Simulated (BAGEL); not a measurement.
**MgSiNH5O (SMILES [NH2][Mg][O][SiH3]): HF/STO-3G (density fitting with qzvpp-jkfit)**

Aim: the vertical ionisation energy of MgSiNH5O at HF/STO-3G (density fitting with qzvpp-jkfit), from 2 runs. 

The results are computed with BAGEL 1.2.2.

5 further runs of the same task are left out: 5 set aside as unsound or not needed. Runs told in other sessions of the task aren't counted.

## Step 1: The structure to begin with

The species is MgSiNH5O (9 atoms), meant as a singlet with charge 0. SMILES: `[NH2][Mg][O][SiH3]`. The shape is that of a PBE0-D4/def2-TZVP optimisation.

Bond lengths: N1–Mg2 1.877 Å, Mg2–O3 1.794 Å, O3–Si4 1.610 Å, N1–H5 1.009 Å, N1–H6 1.009 Å, Si4–H7 1.493 Å, Si4–H8 1.493 Å, Si4–H9 1.493 Å. Some angles: N1–Mg2–O3 180.0°, Mg2–O3–Si4 179.7°, Mg2–N1–H5 126.4°, Mg2–N1–H6 126.4°, O3–Si4–H7 111.5°, O3–Si4–H8 111.5°, O3–Si4–H9 111.5°, H5–N1–H6 107.3°, H7–Si4–H8 107.4°, H7–Si4–H9 107.4°.

## Step 2: The energy at HF/STO-3G (density fitting with qzvpp-jkfit)

Contents of input.json:

```json
{ "bagel" : [

{
  "title" : "molecule",
  "basis" : "sto-3g",
  "df_basis" : "qzvpp-jkfit",
  "angstrom" : true,
  "geometry" : [
    { "atom" : "N", "xyz" : [      -0.348200,       2.587700,      -1.494000 ] },
    { "atom" : "Mg", "xyz" : [      -0.122000,       0.973000,      -0.565100 ] },
    { "atom" : "O", "xyz" : [       0.093400,      -0.570900,       0.323200 ] },
    { "atom" : "Si", "xyz" : [       0.279200,      -1.956700,       1.121200 ] },
    { "atom" : "H", "xyz" : [      -0.371300,       3.511700,      -1.090300 ] },
    { "atom" : "H", "xyz" : [      -0.469200,       2.692900,      -2.489800 ] },
    { "atom" : "H", "xyz" : [      -0.400400,      -3.086900,       0.420600 ] },
    { "atom" : "H", "xyz" : [       1.720900,      -2.320400,       1.259300 ] },
    { "atom" : "H", "xyz" : [      -0.294000,      -1.876500,       2.497800 ] }
  ]
},

{
  "title" : "hf"
},

{
  "title" : "print",
  "file" : "orbitals.molden",
  "orbitals" : true
}

]}
```

Started as:

```console
$ BAGEL_NUM_THREADS=1 BAGEL input.json > input.out
```

The log of the run:

```text
* using 1 threads per process

  ===============================================================
  ===============================================================

  *** Geometry ***

  { "atom" : "N", "xyz" : [     -0.658003,      4.890044,     -2.823251 ] },
  { "atom" : "Mg", "xyz" : [     -0.230547,      1.838704,     -1.067884 ] },
  { "atom" : "O", "xyz" : [      0.176500,     -1.078845,      0.610759 ] },
  { "atom" : "Si", "xyz" : [      0.527612,     -3.697627,      2.118761 ] },
  { "atom" : "H", "xyz" : [     -0.701655,      6.636151,     -2.060368 ] },
  { "atom" : "H", "xyz" : [     -0.886659,      5.088843,     -4.705040 ] },
  { "atom" : "H", "xyz" : [     -0.756646,     -5.833396,      0.794819 ] },
  { "atom" : "H", "xyz" : [      3.252030,     -4.384921,      2.379732 ] },
  { "atom" : "H", "xyz" : [     -0.555579,     -3.546071,      4.720158 ] },

  Number of auxiliary basis functions:      484

  Since a DF basis is specified, we compute 2- and 3-index integrals:
    o Being stored without compression. Storage requirement is 0.004 GB

  Number of basis functions:       33
  Number of electrons      :       46

    * METHOD: MOLECULE                             0.14

  *** RHF ***

  === Nuclear Repulsion ===
   177.1948656045

      * DIIS with orbital gradients will be used.

  === RHF iteration (sto-3g) ===
      0       -613.14010466          0.01796591           0.02
      1       -613.24547950          0.00551910           0.02
      2       -613.25663821          0.00097668           0.02
      3       -613.25714479          0.00022193           0.02
      4       -613.25717655          0.00004776           0.02
      5       -613.25717828          0.00000628           0.02
      6       -613.25717830          0.00000115           0.02
      7       -613.25717830          0.00000028           0.02
      8       -613.25717830          0.00000005           0.02
      9       -613.25717830          0.00000002           0.02
     10       -613.25717830          0.00000000           0.02
    * SCF iteration converged.

    * Permanent dipole moment:
           (    0.062593,    -0.464316,     0.267380) a.u.

    * METHOD: HF                                   0.28

    * METHOD: PRINT                                0.00

  ===============================================================
```

It took 0.6 s on 1 thread of AMD EPYC 9B14 (Zen 4), shared host.

## Step 3: The doublet cation, same level

Contents of calc.json:

```json
{ "bagel" : [

{
  "title" : "molecule",
  "basis" : "sto-3g",
  "df_basis" : "qzvpp-jkfit",
  "angstrom" : "true",
  "geometry" : [
    { "atom" : "N", "xyz" : [   -0.348200,    2.587700,   -1.494000 ] },
    { "atom" : "Mg", "xyz" : [   -0.122000,    0.973000,   -0.565100 ] },
    { "atom" : "O", "xyz" : [    0.093400,   -0.570900,    0.323200 ] },
    { "atom" : "Si", "xyz" : [    0.279200,   -1.956700,    1.121200 ] },
    { "atom" : "H", "xyz" : [   -0.371300,    3.511700,   -1.090300 ] },
    { "atom" : "H", "xyz" : [   -0.469200,    2.692900,   -2.489800 ] },
    { "atom" : "H", "xyz" : [   -0.400400,   -3.086900,    0.420600 ] },
    { "atom" : "H", "xyz" : [    1.720900,   -2.320400,    1.259300 ] },
    { "atom" : "H", "xyz" : [   -0.294000,   -1.876500,    2.497800 ] }
  ]
},
{
  "title" : "uhf",
  "charge" : 1,
  "nopen" : 1
},
{
  "title" : "print",
  "file" : "orbitals.molden",
  "orbitals" : "true"
}

]}
```

Started as:

```console
$ BAGEL_NUM_THREADS=1 BAGEL calc.json > calc.out
```

The log of the run:

```text
* using 1 threads per process

  ===============================================================
  ===============================================================

  *** Geometry ***

  { "atom" : "N", "xyz" : [     -0.658003,      4.890044,     -2.823251 ] },
  { "atom" : "Mg", "xyz" : [     -0.230547,      1.838704,     -1.067884 ] },
  { "atom" : "O", "xyz" : [      0.176500,     -1.078845,      0.610759 ] },
  { "atom" : "Si", "xyz" : [      0.527612,     -3.697627,      2.118761 ] },
  { "atom" : "H", "xyz" : [     -0.701655,      6.636151,     -2.060368 ] },
  { "atom" : "H", "xyz" : [     -0.886659,      5.088843,     -4.705040 ] },
  { "atom" : "H", "xyz" : [     -0.756646,     -5.833396,      0.794819 ] },
  { "atom" : "H", "xyz" : [      3.252030,     -4.384921,      2.379732 ] },
  { "atom" : "H", "xyz" : [     -0.555579,     -3.546071,      4.720158 ] },

  Number of auxiliary basis functions:      484

  Since a DF basis is specified, we compute 2- and 3-index integrals:
    o Being stored without compression. Storage requirement is 0.004 GB

  Number of basis functions:       33
  Number of electrons      :       46

    * METHOD: MOLECULE                             0.14

  *** Open-shell HF ***

  === Nuclear Repulsion ===
   177.1948656045

      * DIIS with orbital gradients will be used.

  === UHF iteration (sto-3g) ===
      0       -612.99650461          0.03555014           0.04
      1       -613.10170117          0.01382654           0.03
      2       -613.11742593          0.00569864           0.03
      3       -613.12033364          0.00072971           0.04
      4       -613.12058963          0.00013007           0.04
      5       -613.12062224          0.00004901           0.04
      6       -613.12063506          0.00001104           0.04
      7       -613.12063703          0.00000250           0.04
      8       -613.12063745          0.00000077           0.04
      9       -613.12063754          0.00000037           0.04
     10       -613.12063757          0.00000011           0.04
     11       -613.12063758          0.00000003           0.04
     12       -613.12063758          0.00000001           0.04
    * SCF iteration converged.

    * S^2 (UHF) is 0.7591

    * Permanent dipole moment:
           (    0.663670,    -4.799850,     2.762123) a.u.

    * METHOD: UHF                                  0.56

    * METHOD: PRINT                                0.00

  ===============================================================
```

Wall time 0.88 s (1 thread of AMD EPYC 9B14 (Zen 4), shared host).

## Step 4: Outcome

At HF/STO-3G (density fitting with qzvpp-jkfit):

```
                                          quantity          value
                    singlet MgSiNH5O: total energy  -613.25718 Eh
                   singlet MgSiNH5O: dipole moment         1.37 D
                     singlet MgSiNH5O: HOMO energy       -6.10 eV
                     singlet MgSiNH5O: LUMO energy       10.21 eV
                   singlet MgSiNH5O: HOMO–LUMO gap       16.30 eV
                      doublet cation: total energy  -613.12064 Eh
                              doublet cation: ⟨S²⟩          0.759
vertical ionisation energy (to the doublet cation)       3.715 eV
```

What this shows: Removing an electron at fixed nuclei costs 3.72 eV (86 kcal/mol). The negative HOMO energy of the first species, 6.10 eV, lies 2.38 eV above that difference. In a minimal basis such a difference can be off by several eV, whatever the method.
